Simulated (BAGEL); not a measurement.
# doublet C2H6Ge+ at 4 levels

Aim: a comparison of 4 runs (UHF/3-21G, ROHF/6-31G*, UHF/6-31G*, ROHF/def2-SVP) of doublet C2H6Ge+. 

Program for the calculation: BAGEL 1.2.2.

5 further runs of the same task are left out: 5 that didn't finish. Runs told in other sessions of the task aren't counted.

## Step 1: The molecule

C2H6Ge+ has 9 atoms, charge +1, and is taken as a doublet. SMILES of the parent species: `C=[CH][GeH3]`. Geometry: relaxed at PBE0-D4/def2-TZVP. That shape belongs to the parent species and isn't relaxed for this state.

Bond lengths: C1–C2 1.327 Å, C2–Ge3 1.938 Å, C1–H4 1.086 Å, C1–H5 1.087 Å, C2–H6 1.088 Å, Ge3–H7 1.539 Å, Ge3–H8 1.538 Å, Ge3–H9 1.539 Å. Some angles: C1–C2–Ge3 123.1°, C1–C2–H6 118.8°, Ge3–C2–H6 118.1°, C2–C1–H4 122.0°, C2–C1–H5 121.9°, C2–Ge3–H7 110.6°, C2–Ge3–H8 108.6°, C2–Ge3–H9 110.6°, H4–C1–H5 116.1°, H7–Ge3–H8 109.5°.

## Step 2: A single-point energy at UHF/3-21G (density fitting with qzvpp-jkfit) (run 1)

Contents of calc.json:

```json
{ "bagel" : [

{
  "title" : "molecule",
  "basis" : "3-21g",
  "df_basis" : "qzvpp-jkfit",
  "angstrom" : "true",
  "geometry" : [
    { "atom" : "C", "xyz" : [   -0.771400,    0.825400,   -1.091100 ] },
    { "atom" : "C", "xyz" : [    0.063900,    0.755000,   -0.061900 ] },
    { "atom" : "Ge", "xyz" : [    0.543400,   -0.913900,    0.798700 ] },
    { "atom" : "H", "xyz" : [   -1.239200,   -0.059100,   -1.514400 ] },
    { "atom" : "H", "xyz" : [   -1.027000,    1.772100,   -1.559600 ] },
    { "atom" : "H", "xyz" : [    0.503100,    1.673900,    0.320600 ] },
    { "atom" : "H", "xyz" : [    2.061800,   -1.150800,    0.712600 ] },
    { "atom" : "H", "xyz" : [   -0.196900,   -2.060900,    0.091100 ] },
    { "atom" : "H", "xyz" : [    0.150900,   -0.888300,    2.286800 ] }
  ]
},
{ "title" : "uhf", "charge" : 1, "nopen" : 1 },
{ "title" : "print", "file" : "orbitals.molden", "orbitals" : "true" }

]}
```

Started as:

```
$ BAGEL_NUM_THREADS=1 BAGEL calc.json > calc.out
```

Standard output:

```text
* using 1 threads per process

  ===============================================================
  ===============================================================

  *** Geometry ***

  { "atom" : "C", "xyz" : [     -1.457735,      1.559780,     -2.061880 ] },
  { "atom" : "C", "xyz" : [      0.120753,      1.426743,     -0.116974 ] },
  { "atom" : "Ge", "xyz" : [      1.026877,     -1.727021,      1.509324 ] },
  { "atom" : "H", "xyz" : [     -2.341749,     -0.111683,     -2.861801 ] },
  { "atom" : "H", "xyz" : [     -1.940749,      3.348784,     -2.947217 ] },
  { "atom" : "H", "xyz" : [      0.950721,      3.163213,      0.605846 ] },
  { "atom" : "H", "xyz" : [      3.896237,     -2.174697,      1.346619 ] },
  { "atom" : "H", "xyz" : [     -0.372087,     -3.894537,      0.172154 ] },
  { "atom" : "H", "xyz" : [      0.285160,     -1.678644,      4.321426 ] },

  Number of auxiliary basis functions:      524

  Since a DF basis is specified, we compute 2- and 3-index integrals:
    o Being stored without compression. Storage requirement is 0.011 GB

  Number of basis functions:       52
  Number of electrons      :       50

    * METHOD: MOLECULE                             0.18

  *** Open-shell HF ***

  === Nuclear Repulsion ===
   173.1679855131

      * DIIS with orbital gradients will be used.

  === UHF iteration (3-21g) ===
      0      -2143.67516623          0.02227777           0.07
      1      -2143.74303019          0.00746770           0.07
      2      -2143.75414351          0.00362273           0.07
      3      -2143.75846498          0.00220816           0.07
      4      -2143.76042318          0.00083101           0.07
      5      -2143.76088237          0.00015017           0.08
      6      -2143.76095935          0.00005648           0.08
      7      -2143.76099412          0.00003537           0.07
      8      -2143.76101968          0.00001672           0.08
      9      -2143.76102750          0.00000475           0.08
     10      -2143.76102789          0.00000152           0.08
     11      -2143.76102791          0.00000084           0.07
     12      -2143.76102792          0.00000056           0.07
     13      -2143.76102793          0.00000038           0.07
     14      -2143.76102793          0.00000023           0.07
     15      -2143.76102793          0.00000015           0.07
     16      -2143.76102793          0.00000006           0.07
     17      -2143.76102793          0.00000002           0.07
     18      -2143.76102793          0.00000001           0.07
     19      -2143.76102793          0.00000001           0.07
    * SCF iteration converged.

    * S^2 (UHF) is 0.7547

    * Permanent dipole moment:
           (    0.900180,    -1.824443,     1.399262) a.u.

    * METHOD: UHF                                  1.60

    * METHOD: PRINT                                0.01

  ===============================================================
```

Run time: 1.9 s. Hardware: 1 thread of Arm Neoverse V2, shared host.

## Step 3: A single-point energy at ROHF/6-31G(d) (density fitting with qzvpp-jkfit, spherical functions) (run 2)

Contents of hf.json:

```json
{ "bagel" : [

{
  "title" : "molecule",
  "basis" : "6-31gs.json",
  "df_basis" : "qzvpp-jkfit",
  "angstrom" : true,
  "geometry" : [
    { "atom" : "C", "xyz" : [      -0.771400,       0.825400,      -1.091100 ] },
    { "atom" : "C", "xyz" : [       0.063900,       0.755000,      -0.061900 ] },
    { "atom" : "Ge", "xyz" : [       0.543400,      -0.913900,       0.798700 ] },
    { "atom" : "H", "xyz" : [      -1.239200,      -0.059100,      -1.514400 ] },
    { "atom" : "H", "xyz" : [      -1.027000,       1.772100,      -1.559600 ] },
    { "atom" : "H", "xyz" : [       0.503100,       1.673900,       0.320600 ] },
    { "atom" : "H", "xyz" : [       2.061800,      -1.150800,       0.712600 ] },
    { "atom" : "H", "xyz" : [      -0.196900,      -2.060900,       0.091100 ] },
    { "atom" : "H", "xyz" : [       0.150900,      -0.888300,       2.286800 ] }
  ]
},

{
  "title" : "rohf",
  "charge" : 1,
  "nopen" : 1
},

{
  "title" : "print",
  "file" : "orbitals.molden",
  "orbitals" : true
}

]}
```

The basis set 6-31G* is read from a file made from the Basis Set Exchange's data (not shown).

Started as:

```
$ BAGEL_NUM_THREADS=1 BAGEL hf.json > hf.out
```

Standard output:

```text
* using 1 threads per process

  ===============================================================
  ===============================================================

  *** Geometry ***

  { "atom" : "C", "xyz" : [     -1.457735,      1.559780,     -2.061880 ] },
  { "atom" : "C", "xyz" : [      0.120753,      1.426743,     -0.116974 ] },
  { "atom" : "Ge", "xyz" : [      1.026877,     -1.727021,      1.509324 ] },
  { "atom" : "H", "xyz" : [     -2.341749,     -0.111683,     -2.861801 ] },
  { "atom" : "H", "xyz" : [     -1.940749,      3.348784,     -2.947217 ] },
  { "atom" : "H", "xyz" : [      0.950721,      3.163213,      0.605846 ] },
  { "atom" : "H", "xyz" : [      3.896237,     -2.174697,      1.346619 ] },
  { "atom" : "H", "xyz" : [     -0.372087,     -3.894537,      0.172154 ] },
  { "atom" : "H", "xyz" : [      0.285160,     -1.678644,      4.321426 ] },

  Number of auxiliary basis functions:      524

  Since a DF basis is specified, we compute 2- and 3-index integrals:
    o Being stored without compression. Storage requirement is 0.022 GB

  Number of basis functions:       72
  Number of electrons      :       50

    * METHOD: MOLECULE                             0.25

  *** Open-shell HF ***

  === Nuclear Repulsion ===
   173.1679855131

      * DIIS with orbital gradients will be used.

  === ROHF iteration (6-31gs.json) ===
      0      -2153.83968926          0.02064482           0.11
      1      -2153.91386167          0.00861663           0.11
      2      -2153.92943852          0.00430480           0.10
      3      -2153.93424477          0.00238072           0.10
      4      -2153.93678663          0.00077975           0.11
      5      -2153.93712402          0.00019067           0.11
      6      -2153.93716226          0.00007382           0.11
      7      -2153.93716569          0.00003972           0.11
      8      -2153.93716778          0.00001851           0.11
      9      -2153.93716778          0.00000514           0.11
     10      -2153.93716756          0.00000261           0.11
     11      -2153.93716751          0.00000063           0.12
     12      -2153.93716749          0.00000030           0.11
     13      -2153.93716749          0.00000016           0.12
     14      -2153.93716750          0.00000010           0.11
     15      -2153.93716750          0.00000006           0.11
     16      -2153.93716750          0.00000002           0.11
     17      -2153.93716750          0.00000001           0.11
    * SCF iteration converged.

    * S^2 (ROHF) is 0.7500

    * Permanent dipole moment:
           (    0.901177,    -1.787307,     1.394161) a.u.

    * METHOD: ROHF                                 2.17

    * METHOD: PRINT                                0.01

  ===============================================================
```

Wall time 2.5 s (1 thread of Arm Neoverse V2, shared host).

Run 3 isn't shown in full; the table further down has it.

## Step 4: A single-point energy at ROHF/def2-SVP (density fitting with qzvpp-jkfit) (run 4)

Contents of job.json:

```json
{ "bagel": [

{
  "title": "molecule",
  "basis": "svp",
  "df_basis": "qzvpp-jkfit",
  "angstrom": true,
  "geometry": [
    { "atom": "C", "xyz": [   -0.771400,    0.825400,   -1.091100 ] },
    { "atom": "C", "xyz": [    0.063900,    0.755000,   -0.061900 ] },
    { "atom": "Ge", "xyz": [    0.543400,   -0.913900,    0.798700 ] },
    { "atom": "H", "xyz": [   -1.239200,   -0.059100,   -1.514400 ] },
    { "atom": "H", "xyz": [   -1.027000,    1.772100,   -1.559600 ] },
    { "atom": "H", "xyz": [    0.503100,    1.673900,    0.320600 ] },
    { "atom": "H", "xyz": [    2.061800,   -1.150800,    0.712600 ] },
    { "atom": "H", "xyz": [   -0.196900,   -2.060900,    0.091100 ] },
    { "atom": "H", "xyz": [    0.150900,   -0.888300,    2.286800 ] }
  ]
},
{
  "title": "rohf",
  "charge": 1,
  "nopen": 1
},
{
  "title": "print",
  "file": "orbitals.molden",
  "orbitals": true
}

]}
```

Started as:

```
$ BAGEL_NUM_THREADS=1 BAGEL job.json > job.out
```

Standard output:

```text
* using 1 threads per process

  ===============================================================
  ===============================================================

  *** Geometry ***

  { "atom" : "C", "xyz" : [     -1.457735,      1.559780,     -2.061880 ] },
  { "atom" : "C", "xyz" : [      0.120753,      1.426743,     -0.116974 ] },
  { "atom" : "Ge", "xyz" : [      1.026877,     -1.727021,      1.509324 ] },
  { "atom" : "H", "xyz" : [     -2.341749,     -0.111683,     -2.861801 ] },
  { "atom" : "H", "xyz" : [     -1.940749,      3.348784,     -2.947217 ] },
  { "atom" : "H", "xyz" : [      0.950721,      3.163213,      0.605846 ] },
  { "atom" : "H", "xyz" : [      3.896237,     -2.174697,      1.346619 ] },
  { "atom" : "H", "xyz" : [     -0.372087,     -3.894537,      0.172154 ] },
  { "atom" : "H", "xyz" : [      0.285160,     -1.678644,      4.321426 ] },

  Number of auxiliary basis functions:      524

  Since a DF basis is specified, we compute 2- and 3-index integrals:
    o Being stored without compression. Storage requirement is 0.034 GB

  Number of basis functions:       90
  Number of electrons      :       50

    * METHOD: MOLECULE                             0.25

  *** Open-shell HF ***

  === Nuclear Repulsion ===
   173.1679855131

      * DIIS with orbital gradients will be used.

  === ROHF iteration (svp) ===
      0      -2153.76442499          0.02093884           0.15
      1      -2153.85905247          0.01352812           0.15
      2      -2153.88844475          0.00635396           0.15
      3      -2153.90072325          0.00309855           0.15
      4      -2153.90785010          0.00129570           0.14
      5      -2153.90933110          0.00055165           0.15
      6      -2153.90948715          0.00012792           0.14
      7      -2153.90949309          0.00005638           0.14
      8      -2153.90949850          0.00003642           0.15
      9      -2153.90950002          0.00001600           0.15
     10      -2153.90950023          0.00000439           0.15
     11      -2153.90949970          0.00000171           0.15
     12      -2153.90949973          0.00000064           0.15
     13      -2153.90949970          0.00000024           0.14
     14      -2153.90949973          0.00000012           0.15
     15      -2153.90949973          0.00000008           0.15
     16      -2153.90949973          0.00000005           0.15
     17      -2153.90949973          0.00000002           0.15
     18      -2153.90949973          0.00000001           0.15
    * SCF iteration converged.

    * S^2 (ROHF) is 0.7500

    * Permanent dipole moment:
           (    0.901106,    -1.768350,     1.390915) a.u.

    * METHOD: ROHF                                 3.03

    * METHOD: PRINT                                0.01

  ===============================================================
```

Run time: 3.6 s. Hardware: 1 thread of Arm Neoverse V2, shared host.

## Step 5: The series

```csv
run,level,energy (Eh),⟨S²⟩,wall time
1,UHF/3-21G (density fitting with qzvpp-jkfit),-2143.761028,0.755,1.9 s
2,"ROHF/6-31G* (density fitting with qzvpp-jkfit, spherical functions)",-2153.937168,0.750,2.5 s
3,"UHF/6-31G* (density fitting with qzvpp-jkfit, spherical functions)",-2153.939393,0.755,2.9 s
4,ROHF/def2-SVP (density fitting with qzvpp-jkfit),-2153.909500,0.750,3.6 s
```

## Step 6: Summary of results

| quantity | value |
| --- | --- |
| run 4: total energy | -2153.90950 Eh |
| run 4: ⟨S²⟩ | 0.750 |

What this shows: All runs together took 11 s, the longest 3.6 s.
